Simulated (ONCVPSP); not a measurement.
# An ONCV potential for copper, from input to tests

Aim: build the potential from the settings below, then test how well it stands in for the atom: other configurations, scattering, ghost states and the plane-wave cutoff that it needs.

Method: ONCVPSP 4.0.1.1 (patched build), PBEsol, scalar-relativistic.

15 further runs of the same task are left out: 3 that didn't finish, 12 set aside as unsound or not needed.

## (1) The design

The settings as typed:

```json
{"element": "copper (Cu, Z = 29)", "type": "optimised norm-conserving Vanderbilt (ONCV)", "frozen core": "[Ne] 3s2", "valence charge": "17", "reference configuration": "3p6 3d10 4s1", "partial waves": "4s: rc 1.75 bohr, ncon 3, nbas 7, qcut 3.3 1/bohr, 2 projectors, debl 2.4 Ha; 3p: rc 1.10 bohr, ncon 4, nbas 7, qcut 11.8 1/bohr, 2 projectors, debl 0.5 Ha; 3d: rc 1.05 bohr, ncon 4, nbas 9, qcut 13 1/bohr, 3 projectors, debl 2 Ha", "local potential": "polynomial inside 0.70 bohr (lpopt 5, dvloc0 -1 Ha)", "core correction": "polynomial model core, fcfact 0.75"}
```

## (2) Generating the potential

Input file Cu.dat:

```
# ATOM AND REFERENCE CONFIGURATION
# atsym  z   nc   nv     iexc    psfile
  Cu 29.00    4    3  -116133      upf
#
#   n    l    f
    1    0    2.00
    2    0    2.00
    2    1    6.00
    3    0    2.00
    3    1    6.00
    3    2   10.00
    4    0    1.00
#
# PSEUDOPOTENTIAL AND OPTIMIZATION
# lmax
    2
#
#   l,   rc,      ep,       ncon, nbas, qcut
    0    1.75    0.00    3    7    3.30
    1    1.10    0.00    4    7   11.80
    2    1.05    0.00    4    9   13.00
#
# LOCAL POTENTIAL
# lloc, lpopt,  rc(5),   dvloc0
    4    5    0.70   -1.00
#
# VANDERBILT-KLEINMAN-BYLANDER PROJECTORs
# l, nproj, debl
    0    2    2.40
    1    2    0.50
    2    3    2.00
#
# MODEL CORE CHARGE
# icmod, fcfact, rcfact
    1    0.75    0.00
#
# LOG DERIVATIVE ANALYSIS
# epsh1, epsh2, depsh
   -4.00    5.00    0.02
#
# OUTPUT GRID
# rlmax, drl
    6.00    0.01
#
# TEST CONFIGURATIONS
# ncnf
    4
# nvcnf
#   n    l    f
    3
    3    1    6.00
    3    2   10.00
    4    0    0.00
#
    3
    3    1    6.00
    3    2    9.00
    4    0    0.00
#
    3
    3    1    6.00
    3    2    8.00
    4    0    0.00
#
    3
    3    1    6.00
    3    2    9.00
    4    0    2.00
#
```

Run with:

```bash
oncvpsp.x < Cu.dat > Cu.out
```

Output in Cu.out (without the consistency checks and plot data):

```text
ONCVPSP  (Optimized Norm-Conservinng Vanderbilt PSeudopotential)
scalar-relativistic version 4.0.1.1, modified

#   n    l    f        energy (Ha)
    1    0    2.00    -3.2497347E+02
    2    0    2.00    -3.9007500E+01
    2    1    6.00    -3.3677990E+01
    3    0    2.00    -4.2042910E+00
    3    1    6.00    -2.6459231E+00
    3    2   10.00    -1.8594224E-01
    4    0    1.00    -1.6936025E-01

Reference configufation results
  iterations    41
  all-electron total energy (Ha)   -1.65349048D+03

Begin loop to  construct optimized pseudo wave functions
and semi-local pseudopoentials for all angular momenta

   Wellstate for l =  0  n =  6
     eigenvalue =   2.2306
     asymptotic potential =   2.7306
     half-point radius =  3.9533

Calculating optimized projector #   1

 for l=   0

    Fraction of norm inside rc  0.148541
    Optimizing pswf for qcut=   3.31 a_B^-1,  ecut=   5.47 Ha
    Residual kinetic energy error=  6.93D-04 Ha

    Energy error per electron        Cutoff
         Ha          eV             Ha
         0.01000     0.27211        3.10
         0.00100     0.02721        5.20
         0.00010     0.00272       14.43
         0.00001     0.00027       39.37

Calculating optimized projector #   2

 for l=   0

    Fraction of norm inside rc  0.116340
    Optimizing pswf for qcut=   3.31 a_B^-1,  ecut=   5.47 Ha
    Residual kinetic energy error=  1.91D-02 Ha

    Energy error per electron        Cutoff
         Ha          eV             Ha
         0.01000     0.27211        5.93
         0.00100     0.02721       18.68
         0.00010     0.00272       61.96

WARNING wellstate: negative energy specified for n= 4 l=  1
WARNING scattering state with energy  0.25000000
WARNING will be used for the first projector

   Wellstate for l =  1  n =  4
     eigenvalue =   0.2500
     asymptotic potential =   0.7500
     half-point radius =  3.4719

Calculating optimized projector #   1

 for l=   1

    Fraction of norm inside rc  0.874375
    Optimizing pswf for qcut=  11.80 a_B^-1,  ecut=  69.66 Ha
    Residual kinetic energy error=  7.73D-07 Ha

    Energy error per electron        Cutoff
         Ha          eV             Ha
         0.01000     0.27211       36.71
         0.00100     0.02721       46.80
         0.00010     0.00272       55.42
         0.00001     0.00027       62.35

Calculating optimized projector #   2

 for l=   1

    Fraction of norm inside rc  0.035492
    Optimizing pswf for qcut=  11.80 a_B^-1,  ecut=  69.66 Ha
    Residual kinetic energy error=  8.03D-08 Ha

    Energy error per electron        Cutoff
         Ha          eV             Ha
         0.01000     0.27211       26.06
         0.00100     0.02721       37.15
         0.00010     0.00272       46.97
         0.00001     0.00027       55.28

   Wellstate for l =  2  n =  4
     eigenvalue =   1.8141
     asymptotic potential =   2.3141
     half-point radius =  2.2126

   Wellstate for l =  2  n =  5
     eigenvalue =   3.8141
     asymptotic potential =   4.3141
     half-point radius =  2.5110

Calculating optimized projector #   1

 for l=   2

    Fraction of norm inside rc  0.626926
    Optimizing pswf for qcut=  13.02 a_B^-1,  ecut=  84.75 Ha
    Residual kinetic energy error=  1.34D-04 Ha

    Energy error per electron        Cutoff
         Ha          eV             Ha
         0.01000     0.27211       64.37
         0.00100     0.02721       75.27
         0.00010     0.00272       94.23
         0.00001     0.00027      416.84

Calculating optimized projector #   2

 for l=   2

    Fraction of norm inside rc  0.131175
    Optimizing pswf for qcut=  13.02 a_B^-1,  ecut=  84.75 Ha
    Residual kinetic energy error=  1.38D-04 Ha

    Energy error per electron        Cutoff
         Ha          eV             Ha
         0.01000     0.27211       63.51
         0.00100     0.02721       75.89
         0.00010     0.00272       87.30
         0.00001     0.00027      170.59

Calculating optimized projector #   3

 for l=   2

    Fraction of norm inside rc  0.067874
    Optimizing pswf for qcut=  13.02 a_B^-1,  ecut=  84.75 Ha
    Residual kinetic energy error=  2.74D-04 Ha

    Energy error per electron        Cutoff
         Ha          eV             Ha
         0.01000     0.27211       65.22
         0.00100     0.02721       78.75
         0.00010     0.00272       90.75
         0.00001     0.00027      172.44

Construct Vanderbilt / Kleinmman-Bylander projectors

B matrix Hermiticity error, ll=   0
   1   2   -9.2592E-05

  Orthonormal projector coefficients  1.2030E+01  9.5749E-01

B matrix Hermiticity error, ll=   1
   1   2    3.3349E-04

  Orthonormal projector coefficients  1.0824E+01  1.5567E+00

B matrix Hermiticity error, ll=   2
   1   2    3.2433E-04
   1   3   -4.7407E-04
   2   3    1.5189E-04

  Orthonormal projector coefficients -1.2414E+02 -8.6913E+00 -3.7402E+00

Model core correction analysis
  based on d2Exc/dn_idn_j

d2excae - all-electron derivatives

   -3.791944D-02   -2.708619D-02   -1.592351D-03
   -2.715924D-02   -2.354400D-02   -2.420554D-03
   -1.833860D-03   -3.041593D-03   -1.739520D-03

d2excps - pseudofunction derivatives with no core correction

   -4.377174D-02   -3.282791D-02   -1.248058D-03
   -3.290333D-02   -2.730027D-02   -2.374255D-03
   -1.497213D-03   -3.015070D-03   -1.792152D-03

rms 2nd derivative error    3.567732E-03

Polynomial model core charge

d2excps - pseudofunction derivatives with core correction

   -3.693683D-02   -2.880126D-02   -1.193699D-03
   -2.887421D-02   -2.452004D-02   -2.306181D-03
   -1.435165D-03   -2.927216D-03   -1.759072D-03

rms 2nd derivative error    9.513273E-04

Pseudoatom total energy -149.195218

Diagnostic tests using Vanderbilt-Kleinman-Bylander pseudopotentials
  1 or more projectors used as specified by nproj input data

   l    rcore       rmatch      e in        delta e   norm test  slope test

   0   1.7598629   1.8132961  -0.1693602   0.0000040   1.0000178   0.9999629
   0   1.7598629   1.8132961   2.2306397   0.0002221   1.0002640   1.0002640

   1   1.1036626   1.1371722  -2.6459231   0.0000005   1.0001985   1.0002186
   1   1.1036626   1.1371722   0.2500000   0.0000542   1.0004176   1.0004176

   2   1.0520890   1.0840327  -0.1859422  -0.0000878   1.0001061   0.9999730
   2   1.0520890   1.0840327   1.8140578  -0.0000303   1.0003415   1.0003415
   2   1.0520890   1.0840327   3.8140578   0.0000342   1.0004944   1.0004944

 Testing for bound ghosts
   n   l    E NL Schr. Eq   E Basis Diag.   E Cutoff

       0                       -8.628975     59.92  WARNING - GHOST(-)
   1   0       -0.169356       -0.139459     59.92

   2   1       -2.645923       -2.645835    183.30

   3   2       -0.186030       -0.166369    500.47

 Testing for highly-localized positive-energy ghosts
       l    <radius>/rc     E Basis Diag.   E Cutoff

       2        0.850858       14.877954    500.47  WARNING - GHOST(+)

       2        0.751922       97.107384    500.47  WARNING - GHOST(+)

Test configuration 0

   n   l     f        eae           eps        diff
   1   0  2.0000 -324.97347039
   2   0  2.0000  -39.00749990
   2   1  6.0000  -33.67798976
   3   0  2.0000   -4.20429104
   3   1  6.0000   -2.64592314   -2.64592265    4.93D-07
   3   2 10.0000   -0.18594224   -0.18603003   -8.78D-05
   4   0  1.0000   -0.16936025   -0.16935629    3.96D-06

    Total energies and differences
      AE_ref= -1.65349048D+03  AE_tst= -1.65349048D+03  dif=  0.00D+00
      PS_ref= -1.49195218D+02  PS_tst= -1.49195218D+02  dif= -1.17D-12
      PSP excitation error=  1.17D-12

Test configuration 1

   n   l     f        eae           eps        diff
   1   0  2.0000 -325.28907822
   2   0  2.0000  -39.31314948
   2   1  6.0000  -33.98450218
   3   0  2.0000   -4.51954537
   3   1  6.0000   -2.96243084   -2.96045305    1.98D-03
   3   2 10.0000   -0.50135177   -0.50092288    4.29D-04

    Total energies and differences
      AE_ref= -1.65349048D+03  AE_tst= -1.65319260D+03  dif=  2.98D-01
      PS_ref= -1.49195218D+02  PS_tst= -1.48896925D+02  dif=  2.98D-01
      PSP excitation error= -4.16D-04

Test configuration 2

   n   l     f        eae           eps        diff
   1   0  2.0000 -325.91458699
   2   0  2.0000  -39.95090070
   2   1  6.0000  -34.62084051
   3   0  2.0000   -5.14282741
   3   1  6.0000   -3.58067272   -3.57942598    1.25D-03
   3   2  9.0000   -1.08797326   -1.08742548    5.48D-04

    Total energies and differences
      AE_ref= -1.65349048D+03  AE_tst= -1.65240935D+03  dif=  1.08D+00
      PS_ref= -1.49195218D+02  PS_tst= -1.48114165D+02  dif=  1.08D+00
      PSP excitation error=  8.01D-05

Test configuration 3

psatom: WARNING lschvkbb convergence error n,l,iter=   3   2   3
ea(ii),et,emin,emax -1.860300E-01 -2.046330E-01 -2.046330E-01 -2.046330E-01
run_config: WARNING for fully non-local PS atom, stg. 1
 WARNING no output for configuration 4

Test configuration 4

   n   l     f        eae           eps        diff
   1   0  2.0000 -325.16519108
   2   0  2.0000  -39.22057682
   2   1  6.0000  -33.88892368
   3   0  2.0000   -4.39894928
   3   1  6.0000   -2.83583983   -2.84099154   -5.15D-03
   3   2  9.0000   -0.35081469   -0.35372124   -2.91D-03
   4   0  2.0000   -0.21431783   -0.21333533    9.83D-04

    Total energies and differences
      AE_ref= -1.65349048D+03  AE_tst= -1.65341747D+03  dif=  7.30D-02
      PS_ref= -1.49195218D+02  PS_tst= -1.49120584D+02  dif=  7.46D-02
      PSP excitation error= -1.62D-03
```

It took 7.2 s on 1 thread of Neoverse-N1, shared host.

The projector energies used in the p channel were -2.646, 0.250 Ha; the program set a typed value aside.

All-electron and pseudo partial waves u(r) = r·R(r), from the program's wave files:

| r (bohr) | 3p AE | 3p PS |
| --- | --- | --- |
| 0.088 | -0.5789 | 0.0706 |
| 0.175 | -0.5257 | 0.2599 |
| 0.262 | 0.0130 | 0.5206 |
| 0.350 | 0.5772 | 0.7943 |
| 0.438 | 0.9731 | 1.0215 |
| 0.525 | 1.1798 | 1.1654 |
| 0.612 | 1.2432 | 1.2202 |
| 0.700 | 1.2106 | 1.1964 |
| 0.788 | 1.1228 | 1.1169 |
| 0.875 | 1.0100 | 1.0082 |
| 0.962 | 0.8892 | 0.8888 |
| 1.050 | 0.7697 | 0.7696 |
| 1.138 | 0.6588 | 0.6586 |
| 1.225 | 0.5601 | 0.5600 |
| 1.312 | 0.4732 | 0.4731 |
| 1.400 | 0.3971 | 0.3970 |
| 1.487 | 0.3326 | 0.3325 |
| 1.575 | 0.2771 | 0.2770 |
| 1.662 | 0.2308 | 0.2307 |
| 1.750 | 0.1914 | 0.1913 |
| 1.838 | 0.1585 | 0.1584 |
| 1.925 | 0.1313 | 0.1313 |
| 2.012 | 0.1087 | 0.1086 |
| 2.100 | 0.0897 | 0.0896 |
| 2.188 | 0.0739 | 0.0739 |
| 2.275 | 0.0610 | 0.0610 |

Densities times 4π (e/bohr³); a dash where the program caps the true core:

| r (bohr) | pseudo valence | true core | model core |
| --- | --- | --- | --- |
| 0.088 | 4.189 | – | 776.4 |
| 0.262 | 38 | 344.3 | 284.8 |
| 0.438 | 70.19 | 26.96 | 26.96 |
| 0.612 | 55.01 | 10.06 | 10.06 |
| 0.788 | 26.99 | 4.327 | 4.327 |
| 0.962 | 12.46 | 1.605 | 1.605 |
| 1.138 | 6.046 | 0.5428 | 0.5428 |
| 1.312 | 3.116 | 0.1793 | 0.1793 |
| 1.487 | 1.713 | 0.0581 | 0.0581 |
| 1.662 | 1.011 | 0.01871 | 0.01871 |
| 1.838 | 0.6337 | 0.005983 | 0.005983 |
| 2.012 | 0.4201 | 0.001946 | 0.001946 |
| 2.188 | 0.2883 | 0.0006275 | 0.0006275 |

## (3) The configuration tests of the same run

1 test gave no usable energy difference (3p6 3d8 4s0).

Energies count from the reference configuration 3p6 3d10 4s1; the error is all-electron less pseudo.

| valence configuration | charge | ΔE all-electron (eV) | error AE − PS (meV) |
| --- | --- | --- | --- |
| 3p6 3d10 4s0 | +1 | 8.106 | -11 |
| 3p6 3d9 4s0 | +2 | 29.419 | +2.2 |
| 3p6 3d9 4s2 | 0 | 1.987 | -44 |

## (4) Logarithmic derivatives

Taken from the files of the generation run. The phase is arctan(r·R′/R) of the radial function R, unwrapped, with energies in Ha. A pole is an energy at which the radial function vanishes at the test radius. The pseudo phase is shifted by a multiple of π to meet the all-electron one at the reference energy. Levels narrower than the energy grid can be missing from the poles. The last column is the largest difference on the grid between −0.5 and +0.5 Ha.

| channel | radius (bohr) | reference (Ha) | poles AE | poles PS | window around the reference with phases within 0.05 rad (Ha) | largest difference near zero (rad) |
| --- | --- | --- | --- | --- | --- | --- |
| s | 1.78 | -0.17 | 3.07 | 3.06 | -3.8 to 4.5 | 0.001 |
| p | 1.12 | -2.65 | -1.31 | -1.31 | the whole range | 0.000 |
| d | 1.06 | -0.19 | 1.59 | 1.59 | the whole range | 0.000 |

Phases (rad) along the scan:

| E (Ha) | s AE | s PS | p AE | p PS |
| --- | --- | --- | --- | --- |
| -3.98 | 1.386 | 1.305 | -0.010 | -0.010 |
| -3.50 | 1.307 | 1.278 | -0.625 | -0.625 |
| -3.02 | 1.261 | 1.244 | -1.053 | -1.053 |
| -2.54 | 1.209 | 1.198 | -1.292 | -1.292 |
| -2.06 | 1.138 | 1.130 | -1.434 | -1.434 |
| -1.58 | 1.028 | 1.022 | -1.529 | -1.529 |
| -1.10 | 0.833 | 0.829 | -1.600 | -1.600 |
| -0.62 | 0.433 | 0.431 | -1.657 | -1.657 |
| -0.14 | -0.282 | -0.282 | -1.708 | -1.708 |
| 0.34 | -0.882 | -0.882 | -1.755 | -1.755 |
| 0.82 | -1.179 | -1.179 | -1.803 | -1.803 |
| 1.30 | -1.333 | -1.333 | -1.854 | -1.854 |
| 1.78 | -1.426 | -1.427 | -1.911 | -1.911 |
| 2.26 | -1.491 | -1.491 | -1.978 | -1.978 |
| 2.74 | -1.541 | -1.541 | -2.063 | -2.063 |
| 3.22 | -1.583 | -1.585 | -2.173 | -2.173 |
| 3.70 | -1.623 | -1.630 | -2.324 | -2.324 |
| 4.18 | -1.664 | -1.686 | -2.537 | -2.538 |
| 4.66 | -1.711 | -1.786 | -2.832 | -2.833 |

## (5) Plane-wave cutoff and ghosts

Read off the output, the cutoffs (Ha) at which the residual kinetic energy of the hardest occupied pseudo-wave falls to 1 and 0.1 mHa per electron: 75 Ha and 94 Ha.

The program's own ghost test: GHOST(-) flagged for s at -234.8 eV; GHOST(+) flagged for d at 404.8 eV, d at 2642.4 eV.

Cutoff (Ha) at which the first wave of each channel reaches a given error (Ha per electron):

| error | s | p | d |
| --- | --- | --- | --- |
| 1.0e-02 | 3.1 | 36.7 | 64.4 |
| 3.2e-03 | 4.1 | 41.9 | 70.0 |
| 1.0e-03 | 5.2 | 46.8 | 75.3 |
| 3.2e-04 | 7.2 | 51.5 | 80.6 |
| 1.0e-04 | 14.4 | 55.4 | 94.2 |
| 3.2e-05 | 32.5 | 59.1 | 252.1 |
| 1.0e-05 | 39.4 | 62.3 | 416.8 |

## (6) What came out

| quantity | value |
| --- | --- |
| cutoffs for 1 and 0.1 mHa per electron, occupied waves | 75 Ha and 94 Ha |
| bound ghosts | s at -234.81 eV |
| GHOST(+) flags | d at 405 eV, d at 2642 eV |
| largest test error (AE − PS) | -44 meV, for 3p6 3d9 4s2 (1 test unsolved) |
| largest phase difference near zero energy, channels read | 0.001 rad |
| rms error of d²Exc/dn², without and with the model core | 3.57 and 0.95 mHa |
| projector energies reset by the program | p: -2.646, 0.250 Ha |

In words: It has a bound ghost (s), a state that the atom doesn't have, and that rules the file out. By total energies transferability is fair where solved: the largest error is 44 meV on 2.0 eV, for 3p6 3d9 4s2. Of the tests 1 gave no usable energy difference, which is a warning in itself. It counts as very hard, with 75 Ha needed at the looser tolerance. At the looser tolerance the 3d wave is the slowest; 3p needs 47 Ha. Near zero energy the phases of the channels with partial waves agree within 0.001 rad. The program also flags highly localised states, GHOST(+) (d). All of this concerns the isolated atom, not yet a solid.
